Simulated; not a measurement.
# Lr in [Hg] 5f14 6p5.75 7s2 7p1 6d0.25: an all-electron calculation

Wanted: eigenvalues, radial structure and energy terms of neutral lawrencium.

The numbers are computed with a radial shooting solver on a logarithmic mesh, Libxc functionals (scalar-relativistic Kohn-Sham, PBEsol, spin-polarised, spherical densities, finite nucleus; open shells are filled with parallel spins first), except any that are marked as measured or tabulated.

## Step 1: The atom as given

| Property | Result |
| --- | --- |
| element | lawrencium (Z = 103) |
| charge | 0 |
| electrons | 103 |
| configuration | [Hg] 5f14 6p5.75 7s2 7p1 6d0.25 |
| nuclear rms radius | 5.9465 fm |

In the logs a row gives level, spin channel, occupation and eigenvalue; Etot, Ekin, Encl (electron-nucleus), Eh (Hartree) and Exc are energies, all in hartree; err is the last residual, it the number of iterations.

## Step 2: The calculation

The run's settings:

```text
Z 103
configuration [Hg] 5f14 6p5.75 7s2 7p1 6d0.25 6f0 7d0
relativity scalar-relativistic
functional pbe_sol,pbe_sol
spin polarised
nucleus finite rms 5.9465 fm
c 137.035999084
```

Output:

```text
1s      1   1.0000       -5648.50377921
2s      1   1.0000       -1105.35049182
2p      1   3.0000        -875.74756535
3s      1   1.0000        -288.84942163
3p      1   3.0000        -226.68372228
3d      1   5.0000        -181.93416992
4s      1   1.0000         -78.28825915
4p      1   3.0000         -58.08346025
4d      1   5.0000         -41.03130258
4f      1   7.0000         -24.11836511
5s      1   1.0000         -18.40796925
5p      1   3.0000         -11.85917708
5d      1   5.0000          -5.93252460
5f      1   7.0000          -0.55889465
6s      1   1.0000          -2.72682342
6p      1   3.0000          -1.22006121
7s      1   1.0000          -0.25575897
7p      1   1.0000          -0.08032536
6d      1   0.2500          -0.12742326
6f      1   0.0000           0.00026117
7d      1   0.0000           0.00017238
1s      2   1.0000       -5648.50319453
2s      2   1.0000       -1105.35006109
2p      2   3.0000        -875.74700646
3s      2   1.0000        -288.84913080
3p      2   3.0000        -226.68341454
3d      2   5.0000        -181.93382148
4s      2   1.0000         -78.28770557
4p      2   3.0000         -58.08287812
4d      2   5.0000         -41.03067395
4f      2   7.0000         -24.11778873
5s      2   1.0000         -18.40684036
5p      2   3.0000         -11.85819896
5d      2   5.0000          -5.93114365
5f      2   7.0000          -0.55441898
6s      2   1.0000          -2.71925647
6p      2   2.7500          -1.20975918
7s      2   1.0000          -0.23547710
7p      2   0.0000          -0.05559245
6d      2   0.0000          -0.11043957
6f      2   0.0000           0.00026694
7d      2   0.0000           0.00017936
Etot -37483.17767878816
Ekin 46586.930255321626
Encl -97201.50993110272
Eh 13704.830392121446
Exc -573.4283951285171
err 3.698604650445373e-09
it 15
```

## Step 3: Orbitals and density

Sizes of the orbitals, from the radial functions (bohr):

```tsv
level	occupation	energy (eV)	<r>	outermost maximum (interpolated)	90 % within	nodes
1s up	1	-153704	0.01143	0.00650	0.0215	0
1s down	1	-153704	0.01143	0.00650	0.0215	0
2s up	1	-30078	0.04792	0.0402	0.0754	1
2s down	1	-30078	0.04792	0.0402	0.0754	1
2p up	3	-23830	0.04634	0.0357	0.0761	0
2p down	3	-23830	0.04634	0.0357	0.0761	0
3s up	1	-7860.0	0.1241	0.115	0.183	2
3s down	1	-7860.0	0.1241	0.115	0.183	2
3p up	3	-6168.4	0.1312	0.121	0.196	1
3p down	3	-6168.4	0.1312	0.121	0.196	1
3d up	5	-4950.7	0.1202	0.0992	0.186	0
3d down	5	-4950.7	0.1202	0.0992	0.186	0
4s up	1	-2130.3	0.2659	0.254	0.380	3
4s down	1	-2130.3	0.2659	0.254	0.380	3
4p up	3	-1580.5	0.2918	0.278	0.420	2
4p down	3	-1580.5	0.2918	0.278	0.420	2
4d up	5	-1116.5	0.3013	0.280	0.444	1
4d down	5	-1116.5	0.3013	0.280	0.444	1
4f up	7	-656.29	0.2897	0.238	0.443	0
4f down	7	-656.28	0.2897	0.238	0.443	0
5s up	1	-500.91	0.5352	0.514	0.753	4
5s down	1	-500.88	0.5352	0.514	0.753	4
5p up	3	-322.70	0.6103	0.579	0.866	3
5p down	3	-322.68	0.6103	0.579	0.866	3
5d up	5	-161.43	0.7020	0.643	1.02	2
5d down	5	-161.39	0.7019	0.643	1.02	2
6s up	1	-74.201	1.172	1.07	1.67	5
6s down	1	-73.995	1.171	1.07	1.66	5
6p up	3	-33.200	1.498	1.31	2.17	4
6p down	2.75	-32.919	1.497	1.31	2.17	4
5f up	7	-15.208	0.9882	0.763	1.57	1
5f down	7	-15.087	0.9860	0.763	1.56	1
7s up	1	-6.960	3.310	2.82	4.86	6
7s down	1	-6.408	3.271	2.79	4.80	6
6d up	0.25	-3.467	2.815	2.00	4.55	3
6d down	0	-3.005	2.755	1.99	4.43	3
7p up	1	-2.186	5.007	4.19	7.46	5
7p down	0	-1.513	5.074	4.17	7.62	5
```

Radial density 4πr²ρ:

```tsv
r (bohr)	4πr²ρ (e/bohr)
0.000488	17.40
0.000802	31.84
0.00132	55.41
0.00218	90.08
0.00358	129.1
0.00588	154.1
0.00966	146.1
0.0159	135.1
0.0262	185.9
0.0431	199.8
0.0708	170.9
0.116	197.1
0.191	137.9
0.313	120.4
0.519	57.34
0.852	36.74
1.40	13.01
2.30	2.484
3.77	0.8632
6.25	0.1848
```

Slater integrals of the outer shells (eV):

```tsv
integral	shells	value
F0	7p, 7p	4.917
F2	7p, 7p	2.651
F0	7p, 6d	5.878
F2	7p, 6d	2.250
G1	7p, 6d	1.803
G3	7p, 6d	1.223
F0	7p, 7s	5.723
G1	7p, 7s	2.874
F0	7p, 5f	6.424
F2	7p, 5f	0.751
```

X-ray form factor f at sin θ/λ (1/Å): 0.05: 101.29, 0.15: 93.04, 0.25: 83.60, 0.4: 70.06, 0.6: 56.46, 1: 40.45, 1.5: 29.18.

## Step 4: Results

```
                        quantity                   value
                    total energy     -37483.1777 hartree
exchange-correlation share of it                  1.53 %
                            −T/E                  1.2429
          highest occupied level        7p up, -2.186 eV
    most extended occupied level  7p up, <r> = 5.01 bohr
 radius at density 0.001 e/bohr³               5.29 bohr
    maxima of the radial density                       5
```

What this shows: 7 principal shells are occupied and 5 maxima appear in the radial density; where shells overlap, one shows as a shoulder or not at all. Relativity lifts −T/E to 1.243. This is not the tabulated ground configuration, so its levels and sizes aren't those of the ground state, and no measured value stands beside it.

Timing: the run behind this took 0.39 s of wall time on one thread (processor not recorded).
